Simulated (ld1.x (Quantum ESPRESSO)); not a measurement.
**Pseudopotential generation for cadmium: PAW, PBE**

Task: generate the file, and judge it by its errors in other configurations, its logarithmic derivatives, its ghosts and its cutoff.

The numbers are computed with ld1.x (Quantum ESPRESSO) 7.5 (PBE, scalar-relativistic, spin-unpolarised reference atom).

## 1. Settings

The settings as typed:

```
element                 : cadmium (Cd, Z = 48)
type                    : PAW
frozen core             : [Kr]
valence charge          : 12
reference configuration : 4d10 5s2 5p0
partial waves           : 5s (bound): rcut 2.25, rcutus 2.70 bohr; 5s channel at 3.4 Ry: rcut 2.25, rcutus 2.70 bohr; 5p (bound, empty): rcut 2.60, rcutus 3.15 bohr; 5p channel at 5.25 Ry: rcut 2.60, rcutus 3.15 bohr; 4d (bound): rcut 1.20, rcutus 1.35 bohr; 4d channel at -0.55 Ry: rcut 1.20, rcutus 1.35 bohr; 4f channel at 0.45 Ry: rcut 2.90, rcutus 3.25 bohr; 4f channel at 2.9 Ry: rcut 2.90, rcutus 3.25 bohr
local potential         : all-electron potential smoothed inside 1.50 bohr (lloc = -1)
core correction         : Bessel-smoothed model core inside 1.35 bohr
augmentation charge     : BESSEL, radius 1.10 bohr
```

The nodes and maxima of the atom's own shells, from an earlier all-electron run, set the scale for the radii.

All-electron outer shells of the reference configuration (PBE, scalar-relativistic, ld1.x):

```csv
shell,level (eV),outermost node (bohr),outermost maximum (bohr)
4s,-105.92,0.43,0.79
4p,-66.97,0.43,0.84
4d,-11.73,0.42,0.98
5s,-5.66,1.07,2.35
5p,-1.18,1.20,3.33
```

## 2. Generation

The input, Cd.in:

```
 &input
   title='Cd', zed=48., rel=1, dft='PBE', iswitch=3,
   config='[Kr] 4d10 4f-2 5s2 5p0',
   nld=4, rlderiv=3.55, eminld=-3.0, emaxld=5.0, deld=0.02
 /
 &inputp
   pseudotype=3, lpaw=.true., tm=.true., lloc=-1, rcloc=1.50,
   nlcc=.true., new_core_ps=.true., rcore=1.35,
   which_augfun='BESSEL', rmatch_augfun=1.10,
   file_pseudopw='Cd.UPF', file_wfcaegen='ae.wfc', file_wfcncgen='nc.wfc', file_beta='beta', file_chi='chi', file_wfcusgen='us.wfc'
 /
8
5S  1  0   2.00   0.00  2.25  2.70  0.0
5S  1  0   0.00   3.40  2.25  2.70  0.0
5P  2  1   0.00   0.00  2.60  3.15  0.0
5P  2  1   0.00   5.25  2.60  3.15  0.0
4D  3  2  10.00   0.00  1.20  1.35  0.0
4D  3  2   0.00  -0.55  1.20  1.35  0.0
4F  4  3  -2.00   0.45  2.90  3.25  0.0
4F  4  3  -2.00   2.90  2.90  3.25  0.0
 &test
   configts(1)='4d10 5s2 5p0'
 /
```

On the command line:

```sh
ld1.x < Cd.in > Cd.out
```

The output, Cd.out (without the banner and most projector matrices):

```text
     Program LD1 v.7.5
     --------------------------- All-electron run ----------------------------

     Cd
     scalar relativistic calculation

     atomic number is 48.00
     dft =PBE   lsd =0 sic =0 latt =0  beta=0.20 tr2=1.0E-14
     Exchange-correlation= PBE
                           (   1   4   3   4   0   0   0)
     mesh =1239 r(mesh) =  99.86297 a.u. xmin = -7.00 dx = 0.01250
     1 Ry =  13.60569312 eV, c = 137.03599908

     n l     nl                  e(Ry)          e(Ha)          e(eV)
     1 0     1S 1( 2.00)     -1949.6083      -974.8042    -26525.7728
     2 0     2S 1( 2.00)      -289.4416      -144.7208     -3938.0529
     2 1     2P 1( 6.00)      -259.7080      -129.8540     -3533.5072
     3 0     3S 1( 2.00)       -53.9458       -26.9729      -733.9697
     3 1     3P 1( 6.00)       -44.1926       -22.0963      -601.2706
     4 0     4S 1( 2.00)        -7.7848        -3.8924      -105.9175
     4 1     4P 1( 6.00)        -4.9220        -2.4610       -66.9671
     3 2     3D 1(10.00)       -28.9318       -14.4659      -393.6377
     4 2     4D 1(10.00)        -0.8624        -0.4312       -11.7329
     5 0     5S 1( 2.00)        -0.4159        -0.2080        -5.6592
     5 1     5P 1( 0.00)        -0.0870        -0.0435        -1.1835

     final scf error:  7.0E-15 reached in  26 iterations

     Etot =  -11189.313619 Ry,   -5594.656809 Ha, -152238.367353 eV

     Ekin =   11643.488319 Ry,    5821.744159 Ha,  158417.728944 eV
     Encl =  -27054.241347 Ry,  -13527.120673 Ha, -368091.705440 eV
     Eh   =    4530.042769 Ry,    2265.021385 Ha,   61634.371750 eV
     Exc  =    -308.603360 Ry,    -154.301680 Ha,   -4198.762607 eV

     normalization and overlap integrals

     s(1S/1S) =  1.000000  <r> =   0.0304  <r2> =    0.0012  r(max) =   0.0196
     s(2S/2S) =  1.000000  <r> =   0.1317  <r2> =    0.0204  r(max) =   0.1112
     s(2P/2P) =  1.000000  <r> =   0.1149  <r2> =    0.0161  r(max) =   0.0888
     s(3S/3S) =  1.000000  <r> =   0.3583  <r2> =    0.1468  r(max) =   0.3259
     s(3P/3P) =  1.000000  <r> =   0.3571  <r2> =    0.1480  r(max) =   0.3178
     s(4S/4S) =  1.000000  <r> =   0.8791  <r2> =    0.8757  r(max) =   0.7916
     s(4P/4P) =  1.000000  <r> =   0.9602  <r2> =    1.0567  r(max) =   0.8427
     s(3D/3D) =  1.000000  <r> =   0.3347  <r2> =    0.1333  r(max) =   0.2668
     s(4D/4D) =  1.000000  <r> =   1.2895  <r2> =    2.0329  r(max) =   0.9790
     s(5S/5S) =  1.000000  <r> =   2.8995  <r2> =    9.7602  r(max) =   2.3486
     s(5P/5P) =  1.000000  <r> =   4.5624  <r2> =   25.1869  r(max) =   3.3328

     ------------------------ End of All-electron run ------------------------

     --------------------- Generating PAW atomic setup --------------------

      Generating local potential from pseudized AE potential:
      Matching radius rcloc =   1.5000

      Local pseudo, rcloc= 1.498 Estimated cut-off energy=    11.32 Ry

      Computing core charge for nlcc:

       r > 1.35 : true rho core
      Core charge pseudized with two Bessel functions
      Integrated core pseudo-charge :  10.95
      Wfc-us  5S rcutus= 2.729  Estimated cut-off energy=     6.25 Ry
      Wfc-us  5S rcutus= 2.729  Estimated cut-off energy=    15.08 Ry
      Wfc-us  5P rcutus= 3.170  Estimated cut-off energy=     7.39 Ry
      Wfc-us  5P rcutus= 3.170  Estimated cut-off energy=     9.79 Ry
      Wfc-us  4D rcutus= 1.355  Estimated cut-off energy=    62.61 Ry
      Wfc-us  4D rcutus= 1.355  Estimated cut-off energy=    63.63 Ry
      Wfc-us  4F rcutus= 3.250  Estimated cut-off energy=    13.38 Ry
      Wfc-us  4F rcutus= 3.250  Estimated cut-off energy=    24.07 Ry

     Required augmentation: BESSEL   radius:    1.100000
     Suggested rho cutoff for augmentation: 125.62 Ry

     Estimated PAW energy = -381.832742 Ryd

     The PAW screened D coefficients
     2.07538     1.14086     0.00000     0.00000     0.00000     0.00000
     0.00000     0.00000
     1.14086     1.00401     0.00000     0.00000     0.00000     0.00000
     0.00000     0.00000
     0.00000     0.00000     0.24387     0.64353     0.00000     0.00000
     0.00000     0.00000
     0.00000     0.00000     0.64353     1.76043     0.00000     0.00000
     0.00000     0.00000
     0.00000     0.00000     0.00000     0.00000    -1.18258    -0.75408
     0.00000     0.00000
     0.00000     0.00000     0.00000     0.00000    -0.75408    -0.48049
     0.00000     0.00000
     0.00000     0.00000     0.00000     0.00000     0.00000     0.00000
    -0.00297     0.00798
     0.00000     0.00000     0.00000     0.00000     0.00000     0.00000
     0.00798     0.09669

     The PAW descreened D coefficients (US)
    -2.04318    -0.23692     0.00000     0.00000     0.00000     0.00000
     0.00000     0.00000
    -0.23692     1.30645     0.00000     0.00000     0.00000     0.00000
     0.00000     0.00000
     0.00000     0.00000    -0.60220    -1.49182     0.00000     0.00000
     0.00000     0.00000
     0.00000     0.00000    -1.49182    -5.15707     0.00000     0.00000
     0.00000     0.00000
     0.00000     0.00000     0.00000     0.00000    -0.40137    -0.23106
     0.00000     0.00000
     0.00000     0.00000     0.00000     0.00000    -0.23106    -0.13108
     0.00000     0.00000
     0.00000     0.00000     0.00000     0.00000     0.00000     0.00000
     0.04861     0.20107
     0.00000     0.00000     0.00000     0.00000     0.00000     0.00000
     0.20107     1.25243

     ------------------- End of pseudopotential generation -------------------

     [... the all-electron block is printed once more ...]


     Computing logarithmic derivative in   3.57001
     Computing logarithmic derivative in   3.57001
     Computing the partial wave expansion
     R is outside the sphere for l=    0 j= 0.00
     R is outside the sphere for l=    0 j= 0.00
     R is outside the sphere for l=    1 j= 0.00
     R is outside the sphere for l=    1 j= 0.00
     R is outside the sphere for l=    2 j= 0.00
     R is outside the sphere for l=    2 j= 0.00
     R is outside the sphere for l=    3 j= 0.00
     R is outside the sphere for l=    3 j= 0.00

     ---------------------- Testing the pseudopotential ----------------------

     Cd
     scalar relativistic calculation

     atomic number is 48.00   valence charge is 12.00
     dft = SLA  PW   PBX  PBC   lsd =0 sic =0 latt =0  beta=0.20 tr2=1.0E-14
     mesh =1239 r(mesh) =  99.86297 xmin = -7.00 dx = 0.01250

     n l     nl             e AE (Ry)        e PS (Ry)    De AE-PS (Ry)
     3 2     4D   1(10.00)       -0.86235       -0.86237        0.00001
     1 0     5S   1( 2.00)       -0.41595       -0.41595        0.00000
     2 1     5P   1( 0.00)       -0.08698       -0.08699        0.00000

     eps = 9.3E-19  iter =  6

     Etot =  -11189.313619 Ry,   -5594.656809 Ha, -152238.367353 eV
     Etotps =  -381.832812 Ry,    -190.916406 Ha,   -5195.100066 eV

     Ekin =     187.450347 Ry,      93.725173 Ha,    2550.391894 eV
     Encl =    -348.405743 Ry,    -174.202871 Ha,   -4740.301615 eV
     Ehrt =      87.725918 Ry,      43.862959 Ha,    1193.571918 eV
     Ecxc =    -308.603334 Ry,    -154.301667 Ha,   -4198.762264 eV
     (Ecc =     -20.023153 Ry,     -10.011576 Ha,    -272.428872 eV)

     ---------------------- End of pseudopotential test ----------------------
```

Run time: 4 s. Hardware: 1 thread of Neoverse-V1, shared host. (Generation and the later configuration tests together.)

All-electron and pseudo partial waves u(r) = r·R(r), from the program's wave files:

```tsv
r (bohr)	5s AE	5s PS
0.163	0.0315	0.0835
0.325	0.1460	0.1648
0.488	-0.1318	0.2435
0.650	-0.2855	0.3172
0.813	-0.2461	0.3856
0.975	-0.0987	0.4468
1.138	0.0798	0.5009
1.300	0.2451	0.5467
1.463	0.3823	0.5846
1.625	0.4863	0.6141
1.788	0.5608	0.6357
1.950	0.6093	0.6494
2.113	0.6372	0.6559
2.275	0.6485	0.6556
2.438	0.6471	0.6488
2.600	0.6359	0.6361
2.763	0.6176	0.6176
2.925	0.5941	0.5941
3.088	0.5670	0.5670
3.250	0.5378	0.5378
3.413	0.5071	0.5071
3.575	0.4761	0.4761
3.738	0.4451	0.4451
3.900	0.4149	0.4149
4.063	0.3855	0.3855
4.225	0.3574	0.3574
```

[end of part 1 of 2]
